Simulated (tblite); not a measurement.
# AlH2O2F (SMILES [OH][Al]([OH])[F]), step by step

We compute the energy (GFN2-xTB), then the energy (GFN2-xTB), then the energy (GFN2-xTB) of AlH2O2F. The setting varied is the electronic temperature. The job is set up through a Python script.

The results are computed with tblite 0.8.0.

3 further runs of the same task are left out: 3 set aside as unsound or not needed.

## (1) The molecule

AlH2O2F has 6 atoms, charge 0, and is taken as a singlet. As SMILES, `[OH][Al]([OH])[F]`. Geometry: relaxed at PBE0-D4/def2-TZVP. This is one conformer, not always the lowest.

Bond lengths: O1–Al2 1.680 Å, Al2–O3 1.680 Å, Al2–F4 1.647 Å, O1–H5 0.955 Å, O3–H6 0.955 Å. Angles: O1–Al2–O3 118.5°, O1–Al2–F4 120.7°, O3–Al2–F4 120.7°, Al2–O1–H5 122.9°, Al2–O3–H6 122.9°.

## (2) A single-point energy at GFN2-xTB (electronic temperature 50 K) (run 1)

xtb_job.py

```python
# GFN2-xTB single point
import json
import numpy as np
from tblite.interface import Calculator
from tblite.interface import symbols_to_numbers

geometry = """
O     -0.572600     1.327600    -0.678800
Al    -0.045500    -0.145500    -0.067500
O      1.058000    -0.139600     1.199000
F     -0.598500    -1.564400    -0.695900
H     -1.198300     1.397500    -1.397100
H      1.399100    -0.939600     1.594000
"""
lines = [l.split() for l in geometry.strip().splitlines()]
symbols = [l[0] for l in lines]
numbers = np.array(symbols_to_numbers(symbols))
positions = np.array([l[1:4] for l in lines], float) / 0.529177210903

tb = Calculator("GFN2-xTB", numbers, positions, charge=0, uhf=0)
tb.set("temperature", 50 * 3.166811563e-6)
wfn = tb.singlepoint()

print(f"E(total): {wfn.get('energy') * 627.5095:.8f} kcal/mol")
eps = np.atleast_2d(wfn.get("orbital-energies")) * 27.211386
occ = np.atleast_2d(wfn.get("orbital-occupations"))
filled = occ.sum(axis=0) if eps.shape[0] == 1 else occ[0]
homo = np.nonzero(filled > 0.5)[0].max()
print("  MO   occupation   energy/eV")
for i in range(max(0, homo - 4), min(eps.shape[1], homo + 5)):
    print(f"{i + 1:4d} {filled[i]:10.4f} {eps[0, i]:12.4f}")
mu = wfn.get("dipole") * 2.541746
print(f"dipole: {np.linalg.norm(mu):.4f} D, components " + " ".join(f"{c:.4f}" for c in mu))
q = wfn.get("charges")
print("Charges:", " ".join(f"{s}{i + 1}={c:+.4f}" for i, (s, c) in enumerate(zip(symbols, q))))
out = {k: np.asarray(wfn.get(k)).tolist() for k in ("energy", "gradient", "charges", "dipole", "orbital-energies", "orbital-occupations")}
out.update(symbols=symbols, positions=(positions * 0.529177210903).tolist())
json.dump(out, open("results.json", "w"))
```

Launch:

```bash
$ python xtb_job.py
```

Output:

```text
------------------------------------------------------------
  cycle        total energy    energy error   density error
------------------------------------------------------------
      1     -14.86068766168  -1.4936086E+01   4.9493352E-01
      2     -15.11859437882  -2.5790672E-01   4.1782549E-01
      3     -15.14481264202  -2.6218263E-02   2.2251092E-01
      4     -15.14868654024  -3.8738982E-03   2.6472715E-02
      5     -15.14867383348   1.2706760E-05   8.6471051E-03
      6     -15.14870018355  -2.6350078E-05   6.8876147E-03
      7     -15.14881073999  -1.1055643E-04   3.8761678E-03
      8     -15.14884538318  -3.4643191E-05   1.4357003E-03
      9     -15.14884517514   2.0803997E-07   6.6877084E-04
     10     -15.14884557138  -3.9624456E-07   5.5685739E-05
     11     -15.14884557296  -1.5794512E-09   1.6167027E-05
------------------------------------------------------------

 total:                                   0.007 sec
E(total): -9506.04451107 kcal/mol
  MO   occupation   energy/eV
   8     2.0000     -13.6722
   9     2.0000     -13.2258
  10     2.0000     -13.1352
  11     2.0000     -13.0610
  12     2.0000     -12.8577
  13     0.0000      -7.2899
  14     0.0000      -3.0372
  15     0.0000      -0.0599
  16     0.0000       0.0798
dipole: 0.4920 D, components -0.1653 -0.4236 -0.1880
Charges: O1=-0.4476 Al2=+0.5069 O3=-0.4477 F4=-0.2753 H5=+0.3319 H6=+0.3319
```

It took 0.33 s on 1 thread of Intel Xeon at 2.50GHz (Skylake/Cascade Lake), shared host.

## (3) A single-point energy at GFN2-xTB (run 2)

calc.py

```python
import json
import numpy as np
from tblite.interface import Calculator
from tblite.interface import symbols_to_numbers

geometry = """
O     -0.572600     1.327600    -0.678800
Al    -0.045500    -0.145500    -0.067500
O      1.058000    -0.139600     1.199000
F     -0.598500    -1.564400    -0.695900
H     -1.198300     1.397500    -1.397100
H      1.399100    -0.939600     1.594000
"""
lines = [l.split() for l in geometry.strip().splitlines()]
symbols = [l[0] for l in lines]
numbers = np.array(symbols_to_numbers(symbols))
positions = np.array([l[1:4] for l in lines], float) / 0.52917721

calc = Calculator("GFN2-xTB", numbers, positions, charge=0, uhf=0)
calc.set("temperature", 300 * 3.166811563e-6)  # kelvin to hartree
sp = calc.singlepoint()

print(f"E(total): {sp.get('energy') * 2625.4996:.8f} kJ/mol")
eps = np.atleast_2d(sp.get("orbital-energies")) * 27.211386
occ = np.atleast_2d(sp.get("orbital-occupations"))
filled = occ.sum(axis=0) if eps.shape[0] == 1 else occ[0]
homo = np.nonzero(filled > 0.5)[0].max()
print("  MO   occupation   energy/eV")
for i in range(max(0, homo - 4), min(eps.shape[1], homo + 5)):
    print(f"{i + 1:4d} {filled[i]:10.4f} {eps[0, i]:12.4f}")
mu = sp.get("dipole") * 2.541746
print(f"dipole: {np.linalg.norm(mu):.4f} D, components " + " ".join(f"{c:.4f}" for c in mu))
q = sp.get("charges")
print("Charges:", " ".join(f"{s}{i + 1}={c:+.4f}" for i, (s, c) in enumerate(zip(symbols, q))))
out = {k: np.asarray(sp.get(k)).tolist() for k in ("energy", "gradient", "charges", "dipole", "orbital-energies", "orbital-occupations")}
out.update(symbols=symbols, positions=(positions * 0.529177210903).tolist())
json.dump(out, open("results.json", "w"))
```

Launch:

```bash
$ python calc.py
```

Output:

```text
------------------------------------------------------------
  cycle        total energy    energy error   density error
------------------------------------------------------------
      1     -14.86068765999  -1.4936086E+01   4.9493352E-01
      2     -15.11859437887  -2.5790672E-01   4.1782549E-01
      3     -15.14481264181  -2.6218263E-02   2.2251092E-01
      4     -15.14868654013  -3.8738983E-03   2.6472715E-02
      5     -15.14867383340   1.2706739E-05   8.6471049E-03
      6     -15.14870018348  -2.6350089E-05   6.8876137E-03
      7     -15.14881073988  -1.1055639E-04   3.8761677E-03
      8     -15.14884538307  -3.4643188E-05   1.4357003E-03
      9     -15.14884517503   2.0803988E-07   6.6877084E-04
     10     -15.14884557127  -3.9624454E-07   5.5685744E-05
     11     -15.14884557285  -1.5794761E-09   1.6167028E-05
------------------------------------------------------------

 total:                                   0.006 sec
E(total): -39773.28799198 kJ/mol
  MO   occupation   energy/eV
   8     2.0000     -13.6722
   9     2.0000     -13.2258
  10     2.0000     -13.1352
  11     2.0000     -13.0610
  12     2.0000     -12.8577
  13     0.0000      -7.2899
  14     0.0000      -3.0372
  15     0.0000      -0.0599
  16     0.0000       0.0798
dipole: 0.4920 D, components -0.1653 -0.4236 -0.1880
Charges: O1=-0.4476 Al2=+0.5069 O3=-0.4477 F4=-0.2753 H5=+0.3319 H6=+0.3319
```

Run time: 0.3 s. Hardware: 1 thread of Intel Xeon at 2.50GHz (Skylake/Cascade Lake), shared host.

## (4) The energy at GFN2-xTB (electronic temperature 1000 K) (run 3)

run.py

```python
# GFN2-xTB single point
import json
import numpy as np
from tblite.interface import Calculator
from tblite.interface import symbols_to_numbers

geometry = """
O     -0.572600     1.327600    -0.678800
Al    -0.045500    -0.145500    -0.067500
O      1.058000    -0.139600     1.199000
F     -0.598500    -1.564400    -0.695900
H     -1.198300     1.397500    -1.397100
H      1.399100    -0.939600     1.594000
"""
lines = [l.split() for l in geometry.strip().splitlines()]
symbols = [l[0] for l in lines]
numbers = np.array(symbols_to_numbers(symbols))
positions = np.array([l[1:4] for l in lines], float) / 0.529177210903

tb = Calculator("GFN2-xTB", numbers, positions, charge=0, uhf=0)
tb.set("temperature", 1000 * 3.166811563e-6)  # kelvin to hartree
wfn = tb.singlepoint()

print(f"E(total): {wfn.get('energy') * 627.5095:.8f} kcal/mol")
eps = np.atleast_2d(wfn.get("orbital-energies")) * 27.211386
occ = np.atleast_2d(wfn.get("orbital-occupations"))
filled = occ.sum(axis=0) if eps.shape[0] == 1 else occ[0]
homo = np.nonzero(filled > 0.5)[0].max()
print("  MO   occupation   energy/eV")
for i in range(max(0, homo - 4), min(eps.shape[1], homo + 5)):
    print(f"{i + 1:4d} {filled[i]:10.4f} {eps[0, i]:12.4f}")
mu = wfn.get("dipole") * 2.541746
print(f"Dipole moment: {np.linalg.norm(mu):.4f} D, components " + " ".join(f"{c:.4f}" for c in mu))
q = wfn.get("charges")
print("Charges:", " ".join(f"{s}{i + 1}={c:+.4f}" for i, (s, c) in enumerate(zip(symbols, q))))
out = {k: np.asarray(wfn.get(k)).tolist() for k in ("energy", "gradient", "charges", "dipole", "orbital-energies", "orbital-occupations")}
out.update(symbols=symbols, positions=(positions * 0.529177210903).tolist())
json.dump(out, open("results.json", "w"))
```

Launch:

```bash
$ python run.py
```

Output:

```text
------------------------------------------------------------
  cycle        total energy    energy error   density error
------------------------------------------------------------
      1     -14.86068766168  -1.4936086E+01   4.9493352E-01
      2     -15.11859437882  -2.5790672E-01   4.1782549E-01
      3     -15.14481264202  -2.6218263E-02   2.2251092E-01
      4     -15.14868654024  -3.8738982E-03   2.6472715E-02
      5     -15.14867383348   1.2706760E-05   8.6471051E-03
      6     -15.14870018355  -2.6350078E-05   6.8876147E-03
      7     -15.14881073999  -1.1055643E-04   3.8761678E-03
      8     -15.14884538318  -3.4643191E-05   1.4357003E-03
      9     -15.14884517514   2.0803999E-07   6.6877084E-04
     10     -15.14884557138  -3.9624456E-07   5.5685739E-05
     11     -15.14884557296  -1.5794566E-09   1.6167027E-05
------------------------------------------------------------

 total:                                   0.006 sec
E(total): -9506.04451107 kcal/mol
  MO   occupation   energy/eV
   8     2.0000     -13.6722
   9     2.0000     -13.2258
  10     2.0000     -13.1352
  11     2.0000     -13.0610
  12     2.0000     -12.8577
  13     0.0000      -7.2899
  14     0.0000      -3.0372
  15     0.0000      -0.0599
  16     0.0000       0.0798
Dipole moment: 0.4920 D, components -0.1653 -0.4236 -0.1880
Charges: O1=-0.4476 Al2=+0.5069 O3=-0.4477 F4=-0.2753 H5=+0.3319 H6=+0.3319
```

It took 0.37 s on 1 thread of Intel Xeon at 2.50GHz (Skylake/Cascade Lake), shared host.

## (5) Outcome

| quantity | value |
| --- | --- |
| run 1, GFN2-xTB: total energy | -15.14885 Eh |
| run 1, GFN2-xTB: dipole moment | 0.49 D |
| run 1, GFN2-xTB: HOMO energy | -12.86 eV |
| run 1, GFN2-xTB: LUMO energy | -7.29 eV |
| run 1, GFN2-xTB: HOMO–LUMO gap | 5.57 eV |
| run 1, GFN2-xTB: largest force on an atom | 1.039 eV/Å |

Mulliken charges (run 1, GFN2-xTB) run from -0.45 on O3 to +0.51 on Al2. The largest force (run 3, GFN2-xTB) is 1.04 eV/Å: the shape isn't a stationary point for this species at this level. The largest force (run 2, GFN2-xTB) is 1.04 eV/Å: the shape isn't a stationary point for this species at this level. The largest force (run 1, GFN2-xTB) is 1.04 eV/Å: the shape isn't a stationary point for this species at this level. Mulliken charges (run 2, GFN2-xTB) run from -0.45 on O3 to +0.51 on Al2.
